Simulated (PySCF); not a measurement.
# CH₁₁NOSi₃: a tour of settings, part 2 of 3

PySCF 2.14.0. Atoms count from 0. Earlier steps stand in the parts before.

## 5. Indirect couplings: B3LYP/6-31G

What the job is given:

```
{"job": {"kind": "j", "xc": "B3LYP", "basis": "6-31G", "scf": {"damp": 0.1, "guess": "huckel"}}, "charge": 0, "multiplicity": 1}
C     -2.354290    -1.502424    -0.010846
Si    -1.013107    -0.159963    -0.118287
N     -1.837298     1.310336     0.273096
Si     0.657361    -0.455564     1.435438
O      1.969227     0.369004     0.924372
Si     3.135324     0.901990    -0.052864
H     -3.149937    -1.327323    -0.728215
H     -1.944791    -2.487073    -0.213570
H     -2.805403    -1.531961     0.976127
H     -0.536312    -0.184894    -1.528637
H     -2.726747     1.517574    -0.153241
H     -1.306899     2.158794     0.387940
H      1.109510    -1.846813     1.593898
H      0.464771     0.093602     2.783095
H      3.537406     2.190208     0.507076
H      2.577121     1.047070    -1.398999
H      4.217065    -0.080534    -0.036832
```

Method: B3LYP/6-31G indirect spin-spin coupling, non-relativistic, gas phase.

Output:

```text
damping 0.10 in the first 6 cycles
final grid: 128280 points
cycle   1  E = -1041.7554601110  dE = -4.301e-01  |g| = 2.330e+00  |ddm| = 5.014e+00
cycle   2  E = -1040.2822623481  dE =  1.473e+00  |g| = 2.929e+00  |ddm| = 5.597e+00
cycle   3  E = -1009.4618215291  dE =  3.082e+01  |g| = 6.551e+00  |ddm| = 1.489e+01
cycle   4  E = -942.4448685522  dE =  6.702e+01  |g| = 6.874e+00  |ddm| = 4.041e+01
cycle   5  E = -803.7481982100  dE =  1.387e+02  |g| = 7.308e+00  |ddm| = 5.373e+01
cycle   6  E = -759.5716092683  dE =  4.418e+01  |g| = 4.961e+00  |ddm| = 8.647e+01
cycle   7  E = -711.2318398012  dE =  4.834e+01  |g| = 7.549e+00  |ddm| = 1.237e+02
cycle   8  E = -973.7925395027  dE = -2.626e+02  |g| = 7.581e+00  |ddm| = 8.382e+01
cycle   9  E = -985.3004658822  dE = -1.151e+01  |g| = 6.402e+00  |ddm| = 1.469e+01
cycle  10  E = -988.0044495655  dE = -2.704e+00  |g| = 6.591e+00  |ddm| = 7.290e+00
cycle  11  E = -987.9780656788  dE =  2.638e-02  |g| = 6.584e+00  |ddm| = 5.982e-01
cycle  12  E = -988.1398846029  dE = -1.618e-01  |g| = 6.579e+00  |ddm| = 2.188e+00
cycle  13  E = -988.6405142945  dE = -5.006e-01  |g| = 6.632e+00  |ddm| = 3.340e+00
cycle  14  E = -988.6496510508  dE = -9.137e-03  |g| = 6.712e+00  |ddm| = 4.916e+00
cycle  15  E = -809.2244844650  dE =  1.794e+02  |g| = 5.342e+00  |ddm| = 7.153e+01
cycle  16  E = -963.8640066740  dE = -1.546e+02  |g| = 6.986e+00  |ddm| = 7.192e+01
cycle  17  E = -976.5067011389  dE = -1.264e+01  |g| = 6.684e+00  |ddm| = 1.475e+01
cycle  18  E = -975.9192735668  dE =  5.874e-01  |g| = 6.776e+00  |ddm| = 2.498e+00
cycle  19  E = -976.5985449811  dE = -6.793e-01  |g| = 6.811e+00  |ddm| = 3.124e+00
cycle  20  E = -976.5740568861  dE =  2.449e-02  |g| = 6.822e+00  |ddm| = 1.590e+00
cycle  21  E = -976.0156198429  dE =  5.584e-01  |g| = 6.832e+00  |ddm| = 1.463e+00
cycle  22  E = -975.3660692458  dE =  6.496e-01  |g| = 6.865e+00  |ddm| = 1.233e+01
cycle  23  E = -970.6599822286  dE =  4.706e+00  |g| = 7.223e+00  |ddm| = 1.293e+01
cycle  24  E = -856.6315160396  dE =  1.140e+02  |g| = 6.854e+00  |ddm| = 6.610e+01
cycle  25  E = -1024.9185426809  dE = -1.683e+02  |g| = 4.786e+00  |ddm| = 6.057e+01
cycle  26  E = -1034.9922732437  dE = -1.007e+01  |g| = 3.415e+00  |ddm| = 1.531e+01
cycle  27  E = -1041.8753739824  dE = -6.883e+00  |g| = 2.356e+00  |ddm| = 1.235e+01
cycle  28  E = -1043.0503229611  dE = -1.175e+00  |g| = 4.728e-01  |ddm| = 2.371e+00
cycle  29  E = -1043.0898221689  dE = -3.950e-02  |g| = 1.515e-01  |ddm| = 8.484e-01
cycle  30  E = -1043.0961199843  dE = -6.298e-03  |g| = 8.051e-02  |ddm| = 3.248e-01
cycle  31  E = -1043.0974588641  dE = -1.339e-03  |g| = 3.702e-02  |ddm| = 8.256e-02
cycle  32  E = -1043.0977477918  dE = -2.889e-04  |g| = 1.312e-02  |ddm| = 4.088e-02
cycle  33  E = -1043.0977912324  dE = -4.344e-05  |g| = 5.961e-03  |ddm| = 2.386e-02
cycle  34  E = -1043.0977995407  dE = -8.308e-06  |g| = 7.353e-04  |ddm| = 7.968e-03
cycle  35  E = -1043.0977996972  dE = -1.564e-07  |g| = 1.047e-04  |ddm| = 1.216e-03
cycle  36  E = -1043.0977997014  dE = -4.243e-09  |g| = 1.621e-05  |ddm| = 2.198e-04
cycle  37  E = -1043.0977997015  dE = -1.219e-10  |g| = 3.050e-06  |ddm| = 3.868e-05
converged SCF energy = -1043.0977997015

Indirect spin-spin couplings (Hz)
  i      j    bonds     total        FC       PSO       DSO        SD
  0 C    1 Si   1    -50.981   -50.763     1.224    -0.093    -1.349
  0 C    2 N    2     -3.195    -3.239     0.038     0.004     0.003
  0 C    3 Si   2     -3.848    -3.968     0.069     0.001     0.050
  0 C    4 O    3     -1.425    -1.468     0.014     0.028         -
  0 C    6 H    1    139.496   137.221     1.521     0.754         -
  0 C    7 H    1    135.759   133.445     1.563     0.751         -
  0 C    8 H    1    140.359   138.111     1.487     0.761         -
  0 C    9 H    2      5.365     5.475     0.005    -0.115         -
  0 C   10 H    3      1.114     1.046     0.048     0.020         -
  0 C   11 H    3      7.212     7.595     0.125    -0.508         -
  0 C   12 H    3     -0.724    -0.758     0.012     0.022         -
  0 C   13 H    3     -0.211    -0.101     0.022    -0.132         -
  0 C   15 H    5     -0.182    -0.115     0.023    -0.089         -
  1 Si   2 N    1      8.896    10.392    -1.861     0.042     0.323
  1 Si   3 Si   1    104.092   102.579    -1.110     0.063     2.560
  1 Si   4 O    2      3.444     3.167    -0.010     0.009     0.279
  1 Si   5 Si   3     -0.212    -0.206     0.012    -0.007    -0.011
  1 Si   6 H    2      7.595     7.425     0.185     0.074    -0.088
  1 Si   7 H    2      3.641     3.609     0.134     0.060    -0.162
  1 Si   8 H    2      7.651     7.534     0.161     0.062    -0.105
  1 Si   9 H    1   -180.098  -180.614     1.281    -0.445    -0.320
  1 Si  10 H    2      1.172     0.370     0.551     0.305    -0.054
  1 Si  11 H    2     -1.617    -2.263     0.528     0.281    -0.164
  1 Si  12 H    2    -20.755   -20.842     0.044     0.091    -0.048
  1 Si  13 H    2    -11.583   -11.679     0.006     0.130    -0.039
  1 Si  14 H    4      0.188     0.072    -0.009     0.104     0.021
  1 Si  15 H    4     -0.394    -0.361     0.049    -0.116     0.034
  1 Si  16 H    4     -0.252    -0.373    -0.007     0.117     0.011
  2 N    3 Si   2      6.067     6.056     0.004     0.001     0.006
  2 N    4 O    3     -0.009     0.007    -0.003    -0.000    -0.013
  2 N    6 H    3     -0.487    -0.441    -0.060     0.003     0.011
  2 N    7 H    3     -5.300    -5.440    -0.037     0.171     0.006
  2 N    8 H    3     -0.360    -0.319    -0.028    -0.009    -0.004
  2 N    9 H    2     -1.164    -1.226    -0.063     0.108     0.016
  2 N   10 H    1    -74.683   -71.320    -2.689    -0.392    -0.281
  2 N   11 H    1    -73.364   -69.950    -2.731    -0.397    -0.286
  2 N   12 H    3     -5.197    -5.312    -0.026     0.141    -0.000
  2 N   13 H    3      0.365     0.403    -0.023    -0.019     0.004
  3 Si   4 O    1    -12.567    -9.084    -3.810     0.080     0.248
  3 Si   5 Si   2     -4.006    -3.845    -0.376    -0.058     0.273
  3 Si   6 H    3    -11.628   -11.732    -0.086     0.213    -0.023
  3 Si   7 H    3     -0.391    -0.415     0.020    -0.027     0.031
  3 Si   8 H    3     -0.890    -0.865    -0.008    -0.041     0.025
  3 Si   9 H    2    -18.917   -18.977     0.020     0.090    -0.050
  3 Si  10 H    3     -9.944   -10.154    -0.078     0.291    -0.003
  3 Si  11 H    3     -0.052    -0.113     0.013    -0.035     0.082
  3 Si  12 H    1   -179.919  -180.664     1.496    -0.428    -0.323
  3 Si  13 H    1   -207.639  -208.343     1.466    -0.426    -0.336
  3 Si  14 H    3     -2.607    -2.692    -0.091     0.249    -0.073
  3 Si  15 H    3      0.486     0.458    -0.072     0.128    -0.028
  3 Si  16 H    3      0.281     0.213    -0.071     0.180    -0.041
  4 O    5 Si   1     -7.809    -3.177    -4.801     0.070     0.099
  4 O    6 H    4     -0.760    -0.860    -0.027     0.127         -
  4 O    7 H    4      0.239     0.179    -0.017     0.076         -
  4 O    8 H    4      0.252     0.164    -0.022     0.111         -
  4 O    9 H    3      0.554     0.604     0.005    -0.056         -
  4 O   12 H    2     -5.474    -5.345    -0.173     0.043         -
  4 O   13 H    2     -9.961    -9.802    -0.165     0.006         -
  4 O   14 H    2    -10.874   -10.820    -0.120     0.066         -
  4 O   15 H    2     -4.833    -4.833    -0.091     0.092         -
  4 O   16 H    2     -6.911    -6.894    -0.114     0.097         -
  5 Si   9 H    4     -0.418    -0.372    -0.012    -0.053     0.020
  5 Si  12 H    3      0.499     0.420    -0.062     0.173    -0.032
  5 Si  13 H    3     -3.223    -3.311    -0.104     0.263    -0.072
  5 Si  14 H    1   -212.443  -213.127     1.365    -0.321    -0.361
  5 Si  15 H    1   -195.855  -196.526     1.361    -0.336    -0.354
  5 Si  16 H    1   -205.692  -206.407     1.408    -0.320    -0.372
  6 H    7 H    2    -19.518   -18.390     1.159    -2.287         -
  6 H    8 H    2    -18.702   -17.587     1.132    -2.247         -
  6 H    9 H    3      2.120     2.190     0.014    -0.084         -
  6 H   10 H    4      0.643    -0.054    -0.304     1.000         -
  6 H   11 H    4     -1.622    -0.407     0.472    -1.686         -
  6 H   12 H    4     -1.152    -0.538     0.287    -0.902         -
  6 H   14 H    6     -0.480     0.044     0.149    -0.673         -
  6 H   15 H    6     -0.199     0.022     0.097    -0.318         -
  6 H   16 H    6     -0.394     0.079     0.142    -0.615         -
  7 H    8 H    2    -18.995   -17.879     1.140    -2.256         -
  7 H    9 H    3      0.119     0.240     0.057    -0.178         -
  7 H   10 H    4     -1.157    -0.192     0.456    -1.421         -
  7 H   11 H    4      1.265     2.709     0.534    -1.977         -
  7 H   12 H    4      0.612     0.069    -0.178     0.721         -
  7 H   13 H    4     -0.244     0.354     0.133    -0.731         -
  7 H   14 H    6     -0.551     0.005     0.125    -0.681         -
  7 H   16 H    6     -0.236    -0.001     0.040    -0.276         -
  8 H    9 H    3      8.414    10.058     0.489    -2.133         -
  8 H   11 H    4     -1.524    -0.400     0.417    -1.541         -
  8 H   12 H    4      0.216     0.181    -0.013     0.048         -
  8 H   14 H    6     -0.502     0.014     0.132    -0.648         -
  8 H   15 H    6     -0.387     0.050     0.153    -0.590         -
  8 H   16 H    6     -0.464     0.014     0.129    -0.608         -
  9 H   10 H    3     -2.865    -2.081     0.192    -0.976         -
  9 H   11 H    3     -2.552    -1.727     0.213    -1.038         -
  9 H   12 H    3     -0.264     0.298     0.065    -0.626         -
  9 H   13 H    3      8.168     9.702     0.209    -1.743         -
  9 H   14 H    5     -0.426     0.021     0.060    -0.506         -
  9 H   15 H    5      1.976     0.827    -0.267     1.416         -
  9 H   16 H    5     -0.193     0.074     0.026    -0.293         -
 10 H   11 H    2    -11.607    -9.799     2.460    -4.268         -
 10 H   12 H    4      2.978     4.193     0.311    -1.526         -
 10 H   13 H    4     -1.241    -0.449     0.297    -1.089         -
 10 H   14 H    6     -0.479     0.005     0.154    -0.638         -
 10 H   15 H    6     -0.227     0.081     0.120    -0.428         -
 10 H   16 H    6     -0.743     0.010     0.196    -0.948         -
 11 H   12 H    4     -1.385    -0.177     0.208    -1.415         -
 11 H   13 H    4      0.418     0.134    -0.086     0.369         -
 11 H   14 H    6      0.285    -0.005    -0.123     0.413         -
 11 H   15 H    6      0.408     0.007    -0.139     0.540         -
 11 H   16 H    6     -0.585     0.003     0.085    -0.673         -
 12 H   13 H    2      3.852     5.160     0.078    -1.386         -
 12 H   14 H    4     -0.566     0.557     0.195    -1.318         -
 12 H   15 H    4     -0.713    -0.029     0.109    -0.793         -
 12 H   16 H    4      0.811     0.737    -0.045     0.118         -
 13 H   14 H    4     -0.417    -0.051     0.057    -0.422         -
 13 H   15 H    4     -0.731     0.401     0.196    -1.329         -
 13 H   16 H    4     -0.760     0.139     0.156    -1.056         -
 14 H   15 H    2     10.984    12.846     0.144    -2.006         -
 14 H   16 H    2     11.236    13.209     0.170    -2.143         -
 15 H   16 H    2     11.647    13.457     0.141    -1.950         -
```

Wall time 26 s (1 thread of Arm Neoverse V1, shared host); peak memory 0.62 GiB.

The basis is not made for couplings: without tight functions at the nuclei these values are rough.

In short: J(Si3,H13) -207.6 Hz, J(Si5,H14) -204.7 Hz, J(Si1,H9) -180.1 Hz (means over like pairs).

## 6. J couplings: PBE0/6-31++G** in dichloromethane

The job, as its differences from that of step 5:

```diff
@@ -1,2 +1,2 @@
-{"job": {"kind": "j", "xc": "B3LYP", "basis": "6-31G", "scf": {"damp": 0.1, "guess": "huckel"}}, "charge": 0, "multiplicity": 1}
+{"job": {"kind": "j", "xc": "PBE0", "basis": "6-31++G**", "solvent": "dichloromethane"}, "charge": 0, "multiplicity": 1}
 C     -2.354290    -1.502424    -0.010846
```

With the program's defaults for keys left out, this is: PBE0/6-31++G** indirect spin-spin coupling, non-relativistic, IEF-PCM dichloromethane.

Output:

```text
coarse grid: 14928 points
cycle   1  E = -1042.5996849218  dE =  3.543e-01  |g| = 8.511e-01  |ddm| = 4.216e+00
cycle   2  E = -1042.3568837496  dE =  2.428e-01  |g| = 1.380e+00  |ddm| = 2.822e+00
cycle   3  E = -1042.7438079975  dE = -3.869e-01  |g| = 1.221e-01  |ddm| = 1.815e+00
cycle   4  E = -1042.7464989103  dE = -2.691e-03  |g| = 5.416e-02  |ddm| = 2.103e-01
cycle   5  E = -1042.7471923257  dE = -6.934e-04  |g| = 8.869e-03  |ddm| = 7.171e-02
cycle   6  E = -1042.7472092880  dE = -1.696e-05  |g| = 2.730e-03  |ddm| = 1.309e-02
cycle   7  E = -1042.7472110976  dE = -1.810e-06  |g| = 3.080e-04  |ddm| = 4.138e-03
final grid: 128280 points
cycle   8  E = -1042.6713801942  dE = -1.217e-05  |g| = 8.573e-03  |ddm| = 6.053e-02
cycle   9  E = -1042.6713636686  dE =  1.653e-05  |g| = 1.237e-02  |ddm| = 2.126e-02
cycle  10  E = -1042.6713966515  dE = -3.298e-05  |g| = 9.593e-04  |ddm| = 1.329e-02
cycle  11  E = -1042.6713968516  dE = -2.001e-07  |g| = 1.115e-04  |ddm| = 1.139e-03
cycle  12  E = -1042.6713968536  dE = -2.084e-09  |g| = 6.708e-05  |ddm| = 2.759e-04
cycle  13  E = -1042.6713968546  dE = -9.341e-10  |g| = 1.750e-05  |ddm| = 1.089e-04
converged SCF energy = -1042.6713968546

Indirect spin-spin couplings (Hz)
  i      j    bonds     total        FC       PSO       DSO        SD
  0 C    1 Si   1    -49.928   -50.001     1.447    -0.092    -1.281
  0 C    2 N    2     -2.327    -2.390     0.057     0.004     0.002
  0 C    3 Si   2     -4.178    -4.260     0.016     0.001     0.066
  0 C    4 O    3     -1.198    -1.251     0.024     0.029         -
  0 C    6 H    1    135.985   133.857     1.468     0.660         -
  0 C    7 H    1    132.674   130.508     1.510     0.656         -
  0 C    8 H    1    135.289   133.158     1.459     0.672         -
  0 C    9 H    2      4.730     4.897    -0.040    -0.127         -
  0 C   10 H    3      0.804     0.760     0.026     0.018         -
  0 C   11 H    3      5.824     6.061     0.279    -0.515         -
  0 C   12 H    3     -0.787    -0.803    -0.003     0.019         -
  0 C   13 H    3     -0.147    -0.040     0.030    -0.137         -
  1 Si   2 N    1     13.383    14.935    -1.909     0.039     0.318
  1 Si   3 Si   1     94.260    92.272    -0.575     0.062     2.501
  1 Si   4 O    2      2.832     2.677    -0.014     0.008     0.161
  1 Si   5 Si   3     -0.048    -0.046     0.011    -0.007    -0.006
  1 Si   6 H    2      6.552     6.358     0.245     0.083    -0.133
  1 Si   7 H    2      3.678     3.715     0.100     0.068    -0.204
  1 Si   8 H    2      6.594     6.449     0.220     0.070    -0.144
  1 Si   9 H    1   -162.311  -162.543     0.944    -0.390    -0.322
  1 Si  10 H    2      0.976     0.137     0.554     0.325    -0.040
  1 Si  11 H    2     -0.485    -1.128     0.487     0.301    -0.146
  1 Si  12 H    2    -16.731   -16.689    -0.067     0.100    -0.075
  1 Si  13 H    2    -11.209   -11.241    -0.045     0.140    -0.063
  1 Si  14 H    4      0.161     0.089    -0.055     0.107     0.020
  2 N    3 Si   2      4.866     4.873    -0.002     0.001    -0.006
  2 N    4 O    3      0.011     0.021     0.000    -0.000    -0.010
  2 N    6 H    3     -0.356    -0.329    -0.043     0.004     0.012
  2 N    7 H    3     -4.184    -4.290    -0.068     0.173     0.000
  2 N    8 H    3     -0.245    -0.224    -0.008    -0.010    -0.003
  2 N    9 H    2     -1.537    -1.611    -0.044     0.118     0.001
  2 N   10 H    1    -77.206   -74.018    -2.533    -0.315    -0.340
  2 N   11 H    1    -76.162   -72.910    -2.592    -0.319    -0.341
  2 N   12 H    3     -3.803    -3.918    -0.027     0.143    -0.002
  2 N   13 H    3      0.385     0.403    -0.003    -0.019     0.005
  3 Si   4 O    1     -4.360    -1.014    -3.754     0.074     0.334
  3 Si   5 Si   2     -2.043    -1.927    -0.308    -0.059     0.252
  3 Si   6 H    3     -9.218    -9.190    -0.207     0.216    -0.036
  3 Si   7 H    3     -0.143    -0.062    -0.083    -0.026     0.028
  3 Si   8 H    3     -0.538    -0.402    -0.118    -0.041     0.023
  3 Si   9 H    2    -17.938   -17.933    -0.037     0.099    -0.067
  3 Si  10 H    3     -8.341    -8.403    -0.213     0.296    -0.021
  3 Si  11 H    3      0.068     0.001     0.025    -0.033     0.075
  3 Si  12 H    1   -162.621  -163.033     1.184    -0.369    -0.402
  3 Si  13 H    1   -180.496  -181.015     1.324    -0.370    -0.436
  3 Si  14 H    3     -2.332    -2.451    -0.067     0.254    -0.068
  3 Si  15 H    3      0.322     0.235    -0.021     0.133    -0.026
  3 Si  16 H    3      0.007    -0.098    -0.038     0.185    -0.042
  4 O    5 Si   1      1.373     5.668    -4.545     0.063     0.187
  4 O    6 H    4     -0.769    -0.846    -0.053     0.129         -
  4 O    7 H    4      0.207     0.146    -0.017     0.078         -
  4 O    8 H    4      0.216     0.130    -0.026     0.113         -
  4 O    9 H    3      0.640     0.701    -0.011    -0.051         -
  4 O   12 H    2     -4.678    -4.616    -0.120     0.058         -
  4 O   13 H    2     -8.105    -8.036    -0.084     0.016         -
  4 O   14 H    2     -8.876    -8.911    -0.044     0.079         -
  4 O   15 H    2     -4.473    -4.526    -0.057     0.111         -
  4 O   16 H    2     -5.977    -6.026    -0.064     0.113         -
  5 Si   9 H    4     -0.364    -0.380     0.048    -0.052     0.020
  5 Si  12 H    3      0.237     0.124    -0.031     0.178    -0.034
  5 Si  13 H    3     -2.684    -2.798    -0.084     0.268    -0.069
  5 Si  14 H    1   -189.693  -189.984     1.040    -0.262    -0.487
  5 Si  15 H    1   -180.242  -180.394     0.894    -0.276    -0.466
  5 Si  16 H    1   -186.139  -186.335     0.948    -0.261    -0.491
  6 H    7 H    2    -17.131   -16.971     2.316    -2.475         -
  6 H    8 H    2    -16.366   -16.208     2.273    -2.431         -
  6 H    9 H    3      1.692     1.733     0.087    -0.128         -
  6 H   10 H    4      0.428     0.002    -0.574     1.000         -
  6 H   11 H    4     -0.932    -0.307     1.100    -1.725         -
  6 H   12 H    4     -0.990    -0.601     0.539    -0.928         -
  6 H   14 H    6     -0.346     0.037     0.300    -0.684         -
  6 H   16 H    6     -0.299     0.043     0.284    -0.626         -
  7 H    8 H    2    -16.762   -16.615     2.293    -2.440         -
  7 H    9 H    3     -0.075    -0.004     0.156    -0.227         -
  7 H   10 H    4     -0.688    -0.122     0.886    -1.452         -
  7 H   11 H    4      1.834     2.720     1.128    -2.013         -
  7 H   12 H    4      0.460     0.068    -0.323     0.714         -
  7 H   13 H    4     -0.197     0.291     0.271    -0.759         -
  7 H   14 H    6     -0.421     0.005     0.266    -0.692         -
  7 H   16 H    6     -0.191    -0.001     0.090    -0.281         -
  8 H    9 H    3      6.678     7.894     0.976    -2.192         -
  8 H   11 H    4     -0.873    -0.302     1.001    -1.572         -
  8 H   14 H    6     -0.373     0.011     0.274    -0.658         -
  8 H   15 H    6     -0.281     0.031     0.284    -0.596         -
  8 H   16 H    6     -0.343     0.011     0.263    -0.617         -
  9 H   10 H    3     -1.788    -1.262     0.519    -1.045         -
  9 H   11 H    3     -1.612    -1.059     0.558    -1.112         -
  9 H   12 H    3     -0.668    -0.166     0.172    -0.674         -
  9 H   13 H    3      5.111     6.437     0.472    -1.797         -
  9 H   14 H    5     -0.346     0.006     0.174    -0.526         -
  9 H   15 H    5      1.319     0.410    -0.541     1.450         -
  9 H   16 H    5     -0.193     0.018     0.099    -0.310         -
 10 H   11 H    2     -9.960    -9.975     4.636    -4.622         -
 10 H   12 H    4      2.687     3.561     0.686    -1.560         -
 10 H   13 H    4     -0.969    -0.569     0.718    -1.119         -
 10 H   14 H    6     -0.272    -0.001     0.385    -0.655         -
 10 H   16 H    6     -0.514    -0.000     0.455    -0.969         -
 11 H   12 H    4     -1.110    -0.121     0.462    -1.451         -
 11 H   13 H    4      0.277     0.073    -0.151     0.354         -
 11 H   14 H    6      0.153    -0.002    -0.265     0.420         -
 11 H   15 H    6      0.265     0.002    -0.284     0.547         -
 11 H   16 H    6     -0.489    -0.001     0.199    -0.687         -
 12 H   13 H    2      3.052     4.233     0.373    -1.554         -
 12 H   14 H    4     -0.619     0.194     0.537    -1.350         -
 12 H   15 H    4     -0.524    -0.027     0.327    -0.824         -
 12 H   16 H    4      0.442     0.327     0.007     0.108         -
 13 H   14 H    4     -0.289    -0.097     0.244    -0.436         -
 13 H   15 H    4     -0.646     0.185     0.531    -1.362         -
 13 H   16 H    4     -0.589     0.042     0.452    -1.083         -
 14 H   15 H    2      8.926    10.583     0.527    -2.184         -
 14 H   16 H    2      9.598    11.347     0.572    -2.321         -
 15 H   16 H    2      9.362    10.970     0.521    -2.129         -
```

Wall time 53 s (1 thread of Arm Neoverse V1, shared host); peak memory 0.97 GiB.

This basis has no tight s functions, so the Fermi-contact terms are rough.

This run: J(Si5,H14) -185.4 Hz, J(Si3,H13) -180.5 Hz, J(Si3,H12) -162.6 Hz (means over like pairs).

## 7. Comparing the runs: NMR shifts

Shifts (ppm) of some atoms, chosen among heavy atoms and hydrogens apart, with basis size and wall time:

```tsv
run	H9	H13	Si3	Si1	Si5	N2	O4	functions	time
KT3/pcSseg-1	5.74	5.60	-28.4	-35.4	-49.7	7.5	-11.6	178	31 s
CAM-B3LYP/ANO-RCC-VDZP	5.59	5.42	-43.0	-41.8	-71.3	18.7	9.0	151	99 s
```

(Continued in part 3 of 3.)
